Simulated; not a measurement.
# CdSn23O48 defect cell: single point and relaxing the atoms, part 2 of 2

The task, for CdSn23O48 defect cell: 2 runs in a chain (single point and relaxing the atoms).

DFT PBE, scalar-relativistic, plane waves, PAW.

## (3) Relaxing the atoms

Against the reference cell of the series, a supercell is built; atom 1 becomes Cd.

File input.yaml:

```yaml
crystal:
  lattice:
    - [9.4748, 0.0, 0.0]
    - [0.0, 9.4748, 0.0]
    - [0.0, 0.0, 9.5592]
  atoms:
    - { symbol: Cd, position: [0.0, 0.0, 0.0] }
    - { symbol: Sn, position: [0.0, 0.0, 0.3333333333] }
    - { symbol: Sn, position: [0.0, 0.0, 0.6666666667] }
    - { symbol: Sn, position: [0.0, 0.5, 0.0] }
    - { symbol: Sn, position: [0.0, 0.5, 0.3333333333] }
    - { symbol: Sn, position: [0.0, 0.5, 0.6666666667] }
    - { symbol: Sn, position: [0.5, 0.0, 0.0] }
    - { symbol: Sn, position: [0.5, 0.0, 0.3333333333] }
    - { symbol: Sn, position: [0.5, 0.0, 0.6666666667] }
    - { symbol: Sn, position: [0.5, 0.5, 0.0] }
    - { symbol: Sn, position: [0.5, 0.5, 0.3333333333] }
    - { symbol: Sn, position: [0.5, 0.5, 0.6666666667] }
    - { symbol: Sn, position: [0.25, 0.25, 0.1666666667] }
    - { symbol: Sn, position: [0.25, 0.25, 0.5] }
    - { symbol: Sn, position: [0.25, 0.25, 0.8333333333] }
    - { symbol: Sn, position: [0.25, 0.75, 0.1666666667] }
    - { symbol: Sn, position: [0.25, 0.75, 0.5] }
    - { symbol: Sn, position: [0.25, 0.75, 0.8333333333] }
    - { symbol: Sn, position: [0.75, 0.25, 0.1666666667] }
    - { symbol: Sn, position: [0.75, 0.25, 0.5] }
    - { symbol: Sn, position: [0.75, 0.25, 0.8333333333] }
    - { symbol: Sn, position: [0.75, 0.75, 0.1666666667] }
    - { symbol: Sn, position: [0.75, 0.75, 0.5] }
    - { symbol: Sn, position: [0.75, 0.75, 0.8333333333] }
    - { symbol: O, position: [0.1528, 0.1528, 0.0] }
    - { symbol: O, position: [0.1528, 0.1528, 0.3333333333] }
    - { symbol: O, position: [0.1528, 0.1528, 0.6666666667] }
    - { symbol: O, position: [0.1528, 0.6528, 0.0] }
    - { symbol: O, position: [0.1528, 0.6528, 0.3333333333] }
    - { symbol: O, position: [0.1528, 0.6528, 0.6666666667] }
    - { symbol: O, position: [0.6528, 0.1528, 0.0] }
    - { symbol: O, position: [0.6528, 0.1528, 0.3333333333] }
    - { symbol: O, position: [0.6528, 0.1528, 0.6666666667] }
    - { symbol: O, position: [0.6528, 0.6528, 0.0] }
    - { symbol: O, position: [0.6528, 0.6528, 0.3333333333] }
    - { symbol: O, position: [0.6528, 0.6528, 0.6666666667] }
    - { symbol: O, position: [0.0972, 0.4028, 0.1666666667] }
    - { symbol: O, position: [0.0972, 0.4028, 0.5] }
    - { symbol: O, position: [0.0972, 0.4028, 0.8333333333] }
    - { symbol: O, position: [0.0972, 0.9028, 0.1666666667] }
    - { symbol: O, position: [0.0972, 0.9028, 0.5] }
    - { symbol: O, position: [0.0972, 0.9028, 0.8333333333] }
    - { symbol: O, position: [0.5972, 0.4028, 0.1666666667] }
    - { symbol: O, position: [0.5972, 0.4028, 0.5] }
    - { symbol: O, position: [0.5972, 0.4028, 0.8333333333] }
    - { symbol: O, position: [0.5972, 0.9028, 0.1666666667] }
    - { symbol: O, position: [0.5972, 0.9028, 0.5] }
    - { symbol: O, position: [0.5972, 0.9028, 0.8333333333] }
    - { symbol: O, position: [0.3472, 0.3472, 0.0] }
    - { symbol: O, position: [0.3472, 0.3472, 0.3333333333] }
    - { symbol: O, position: [0.3472, 0.3472, 0.6666666667] }
    - { symbol: O, position: [0.3472, 0.8472, 0.0] }
    - { symbol: O, position: [0.3472, 0.8472, 0.3333333333] }
    - { symbol: O, position: [0.3472, 0.8472, 0.6666666667] }
    - { symbol: O, position: [0.8472, 0.3472, 0.0] }
    - { symbol: O, position: [0.8472, 0.3472, 0.3333333333] }
    - { symbol: O, position: [0.8472, 0.3472, 0.6666666667] }
    - { symbol: O, position: [0.8472, 0.8472, 0.0] }
    - { symbol: O, position: [0.8472, 0.8472, 0.3333333333] }
    - { symbol: O, position: [0.8472, 0.8472, 0.6666666667] }
    - { symbol: O, position: [0.4028, 0.0972, 0.1666666667] }
    - { symbol: O, position: [0.4028, 0.0972, 0.5] }
    - { symbol: O, position: [0.4028, 0.0972, 0.8333333333] }
    - { symbol: O, position: [0.4028, 0.5972, 0.1666666667] }
    - { symbol: O, position: [0.4028, 0.5972, 0.5] }
    - { symbol: O, position: [0.4028, 0.5972, 0.8333333333] }
    - { symbol: O, position: [0.9028, 0.0972, 0.1666666667] }
    - { symbol: O, position: [0.9028, 0.0972, 0.5] }
    - { symbol: O, position: [0.9028, 0.0972, 0.8333333333] }
    - { symbol: O, position: [0.9028, 0.5972, 0.1666666667] }
    - { symbol: O, position: [0.9028, 0.5972, 0.5] }
    - { symbol: O, position: [0.9028, 0.5972, 0.8333333333] }
scf:
  occupations: { method: gaussian, width: 0.02 }
output:
  forces: true
  stress: false
  efg: { quadrupole_moments_barn: { Cd: 0.83 } }
  populations: true
hamiltonian:
  xc: pbe
kpoints:
  mp_grid: { grid: [2, 2, 2] }
relax:
  f_tol: 0.02
  max_steps: 40
```

Launch:

```console
dft run input.yaml --threads 8 --pin off --max-ram 16384MiB --backend cpu --events-out ev --progress --plain --runs-dir out
```

What it wrote:

```text
Warning: RAYON_NUM_THREADS=8 ignored (pool sized by the plan → 8); use --threads N
Cd, Sn: output.efg is read without spin–orbit coupling, which moves field gradients at and beside such atoms by some per cent and up to a factor of two; PAW files take it under magnetization.noncollinear and magnetization.spin_orbit
Engine: dft, x86_64-unknown-linux-gnu
Pseudopotentials: kind: paw
Pseudopotential: Cd, paw, valence charge 20, recommended cutoff 420 eV (normal), Cd.paw
Pseudopotential: Sn, paw, valence charge 14, recommended cutoff 420 eV (normal), Sn.paw
Pseudopotential: O, paw, valence charge 6, recommended cutoff 420 eV (normal), O.paw
Functional definition: PBE
  parameter kappa = 0.804
  parameter beta = 0.06672455060314922
  exchange = pbe_x(kappa = kappa, mu = beta*pi^2/3)
  correlation = pbe_c(beta = beta)
Crystal: 72 atoms, lattice volume = 858.147 Å³
Basis set: ecut = 420 eV, 16839 PW (Γ), exchange–correlation on 128×128×128 points (8 copies of the dense FFT grid, shifted against one another)
Bands: 387, of which v1, the nominal top of the filled ones, is band 315 counted from 1 (314 counted from 0)
Symmetry: 8 space group operations
Space group: Cmmm (ITA 65), of the structure as read, at distance tolerance 9.5e-5 Å
k-points: 6 of 8
Non-local potential: Cd, projectors of the file, l = 0: 3, l = 1: 2, l = 2: 2, l = 3: 1
Non-local potential: Sn, projectors of the file, l = 0: 2, l = 1: 2, l = 2: 2, l = 3: 2
Non-local potential: O, projectors of the file, l = 0: 2, l = 1: 2, l = 2: 1
PAW form: soft (Blöchl's): semilocal exchange-correlation on the pseudo side does not see the compensation charge
PAW one-centre angular grid: Cd, 590 points (default); XC on 64 Gauss nodes
PAW one-centre angular grid: Sn, 590 points (default); XC on 64 Gauss nodes
PAW one-centre angular grid: O, 110 points (default); XC on 64 Gauss nodes
Initial density: superposition of atomic densities (neutral atoms: chi_scale 0, normalization atom), corrected by the library's trained network
Initial wavefunctions: pseudopotential atomic-orbital guess
Functional: x = pbe(κ = 0.804, μ = 0.2195149727645171), c = pbe(β = 0.06672455060314922)
SCF iter   1: F=—  HF=-174038.637222 eV  |F-HF|=—  |Δ(HF+E_count)|=         —  Δρ=1.32e-2  dr2=2.32e0  ethr=1.77e-3  ⟨swp⟩=5.2  Hψ=8625  notcnv=0  defer=194
preconditioner: auto → LDOS  [metal: Δε(μ)=0.015 eV  Ē_g=19.479 eV  σ=0.020 eV  W_gap=0.38  n_scr=250 (ndim 8)  ℏωp=31.6 eV  f_vac=0.029  D(μ)=40.68/eV (n_scr^D=364)  β→1.0]
SCF iter   2: F=—  HF=-174038.535335 eV  |F-HF|=—  |Δ(HF+E_count)|=   1.02e-1  Δρ=1.11e-2  dr2=1.45e0  ethr=3.68e-4  ⟨swp⟩=2.0  Hψ=4597  notcnv=0  defer=395
SCF iter   3: F=—  HF=-174038.485641 eV  |F-HF|=—  |Δ(HF+E_count)|=   4.97e-2  Δρ=8.50e-3  dr2=1.23e0  ethr=2.30e-4  ⟨swp⟩=2.0  Hψ=3848  notcnv=0  defer=395
SCF iter   4: F=—  HF=-174038.448941 eV  |F-HF|=—  |Δ(HF+E_count)|=   3.67e-2  Δρ=8.16e-3  dr2=9.62e-1  ethr=1.95e-4  ⟨swp⟩=2.0  Hψ=2416  notcnv=0  defer=395
SCF iter   5: F=—  HF=-174038.356271 eV  |F-HF|=—  |Δ(HF+E_count)|=   9.27e-2  Δρ=6.28e-3  dr2=5.48e-1  ethr=1.53e-4  ⟨swp⟩=2.0  Hψ=2756  notcnv=0  defer=395
SCF iter   6: F=—  HF=-174038.307806 eV  |F-HF|=—  |Δ(HF+E_count)|=   4.85e-2  Δρ=5.06e-3  dr2=2.93e-1  ethr=8.70e-5  ⟨swp⟩=2.2  Hψ=2671  notcnv=0  defer=395
SCF iter   7: F=—  HF=-174038.296544 eV  |F-HF|=—  |Δ(HF+E_count)|=   1.13e-2  Δρ=4.63e-3  dr2=2.24e-1  ethr=4.66e-5  ⟨swp⟩=2.0  Hψ=2708  notcnv=0  defer=395
SCF iter   8: F=—  HF=-174038.279254 eV  |F-HF|=—  |Δ(HF+E_count)|=   1.73e-2  Δρ=3.98e-3  dr2=1.46e-1  ethr=3.56e-5  ⟨swp⟩=2.2  Hψ=2508  notcnv=0  defer=395
SCF iter   9: F=—  HF=-174038.264350 eV  |F-HF|=—  |Δ(HF+E_count)|=   1.49e-2  Δρ=3.28e-3  dr2=8.79e-2  ethr=2.32e-5  ⟨swp⟩=2.0  Hψ=2825  notcnv=0  defer=395
SCF iter  10: F=—  HF=-174038.256987 eV  |F-HF|=—  |Δ(HF+E_count)|=   7.36e-3  Δρ=2.74e-3  dr2=5.94e-2  ethr=1.39e-5  ⟨swp⟩=1.8  Hψ=2919  notcnv=0  defer=395
[... 306 lines left out ...]
    - { symbol: O, position: [0.09991044459549124, 0.9000895554045087, 0.17516733108417673] }
    - { symbol: O, position: [0.09758424189969792, 0.9024157581003022, 0.5] }
    - { symbol: O, position: [0.09991044459549124, 0.9000895554045087, 0.8248326689158232] }
    - { symbol: O, position: [0.5971298962596399, 0.40287010374036014, 0.16674621726168726] }
    - { symbol: O, position: [0.5971694583263696, 0.4028305416736303, 0.5] }
    - { symbol: O, position: [0.5971298962596399, 0.40287010374036014, 0.8332537827383129] }
    - { symbol: O, position: [0.5963886991455839, 0.9021780294130229, 0.16708102782823464] }
    - { symbol: O, position: [0.5975419622294555, 0.9030163996614514, 0.5] }
    - { symbol: O, position: [0.5963886991455839, 0.9021780294130229, 0.8329189721717654] }
    - { symbol: O, position: [0.34831896680225327, 0.34831896680225327, 0.0] }
    - { symbol: O, position: [0.347640476101235, 0.347640476101235, 0.33345933490311597] }
    - { symbol: O, position: [0.347640476101235, 0.347640476101235, 0.666540665096884] }
    - { symbol: O, position: [0.347727089931573, 0.8469384294260054, 0.0] }
    - { symbol: O, position: [0.34922425166678533, 0.8457307610219491, 0.3339006379131128] }
    - { symbol: O, position: [0.34922425166678533, 0.8457307610219491, 0.6660993620868872] }
    - { symbol: O, position: [0.8469384294260054, 0.347727089931573, 0.0] }
    - { symbol: O, position: [0.8457307610219491, 0.34922425166678533, 0.3339006379131128] }
    - { symbol: O, position: [0.8457307610219491, 0.34922425166678533, 0.6660993620868872] }
    - { symbol: O, position: [0.8425936241940546, 0.8425936241940546, 0.0] }
    - { symbol: O, position: [0.8466832454850712, 0.8466832454850712, 0.33411935885299987] }
    - { symbol: O, position: [0.8466832454850712, 0.8466832454850712, 0.665880641147] }
    - { symbol: O, position: [0.40361130085441593, 0.09782197058697724, 0.16708102782823464] }
    - { symbol: O, position: [0.40245803777054434, 0.09698360033854865, 0.5] }
    - { symbol: O, position: [0.40361130085441593, 0.09782197058697724, 0.8329189721717654] }
    - { symbol: O, position: [0.40287010374036014, 0.5971298962596399, 0.16674621726168726] }
    - { symbol: O, position: [0.4028305416736303, 0.5971694583263696, 0.5] }
    - { symbol: O, position: [0.40287010374036014, 0.5971298962596399, 0.8332537827383129] }
    - { symbol: O, position: [0.9000895554045087, 0.09991044459549124, 0.17516733108417673] }
    - { symbol: O, position: [0.9024157581003022, 0.09758424189969792, 0.5] }
    - { symbol: O, position: [0.9000895554045087, 0.09991044459549124, 0.8248326689158232] }
    - { symbol: O, position: [0.9021780294130229, 0.5963886991455839, 0.16708102782823464] }
    - { symbol: O, position: [0.9030163996614514, 0.5975419622294555, 0.5] }
    - { symbol: O, position: [0.9021780294130229, 0.5963886991455839, 0.8329189721717654] }
--- Löwdin populations: 72 sites ---
  site symbol       q [e]
     0     Cd     18.2741
     1     Sn     12.2571
     2     Sn     12.2571
     3     Sn     12.2481
     4     Sn     12.2472
     5     Sn     12.2472
     6     Sn     12.2481
     7     Sn     12.2472
     8     Sn     12.2472
     9     Sn     12.2464
    10     Sn     12.2462
    11     Sn     12.2462
    12     Sn     12.2491
    13     Sn     12.2478
    14     Sn     12.2491
    15     Sn     12.2502
    16     Sn     12.2461
    17     Sn     12.2502
    18     Sn     12.2502
    19     Sn     12.2461
    20     Sn     12.2502
    21     Sn     12.2491
    22     Sn     12.2478
    23     Sn     12.2491
    24      O      6.8367
    25      O      6.8077
    26      O      6.8077
    27      O      6.8079
    28      O      6.8007
    29      O      6.8007
    30      O      6.8079
    31      O      6.8007
    32      O      6.8007
    33      O      6.7972
    34      O      6.8069
    35      O      6.8069
    36      O      6.8066
    37      O      6.8058
    38      O      6.8066
    39      O      6.8230
    40      O      6.8061
    41      O      6.8230
    42      O      6.8053
    43      O      6.8080
    44      O      6.8053
    45      O      6.8066
    46      O      6.8058
    47      O      6.8066
    48      O      6.7972
    49      O      6.8069
    50      O      6.8069
    51      O      6.8079
    52      O      6.8007
    53      O      6.8007
    54      O      6.8079
    55      O      6.8007
    56      O      6.8007
    57      O      6.8367
    58      O      6.8077
    59      O      6.8077
    60      O      6.8066
    61      O      6.8058
    62      O      6.8066
    63      O      6.8053
    64      O      6.8080
    65      O      6.8053
    66      O      6.8230
    67      O      6.8061
    68      O      6.8230
    69      O      6.8066
    70      O      6.8058
    71      O      6.8066
  spilling = 0.005116 (of n_electrons = 630.000000)
```

It took 2.4 min on 8 threads of Intel Xeon Platinum 8259CL at 2.50GHz (Skylake/Cascade Lake), shared host; peak memory 9.5 GiB.

The steps of the relaxation:

```csv
step,energy from step 1 (eV/cell),largest force component (eV/Å)
1,0.0000,1.0198
2,-0.2426,0.4021
3,-0.2879,0.2086
4,-0.2998,0.0265
5,-0.3001,0.0095
```

Step 1 is the start.

## (4) Results

This closing draws on all 2 parts.

| step | energy above the lowest (eV) | gap on the mesh (eV) | time |
| --- | --- | --- | --- |
| 2 | 0.297 | 0.00 | 47 s |
| 3 | 0.000 | 0.00 | 2.4 min |

What this shows: The values hold for the settings typed; their convergence was not tested in this session.
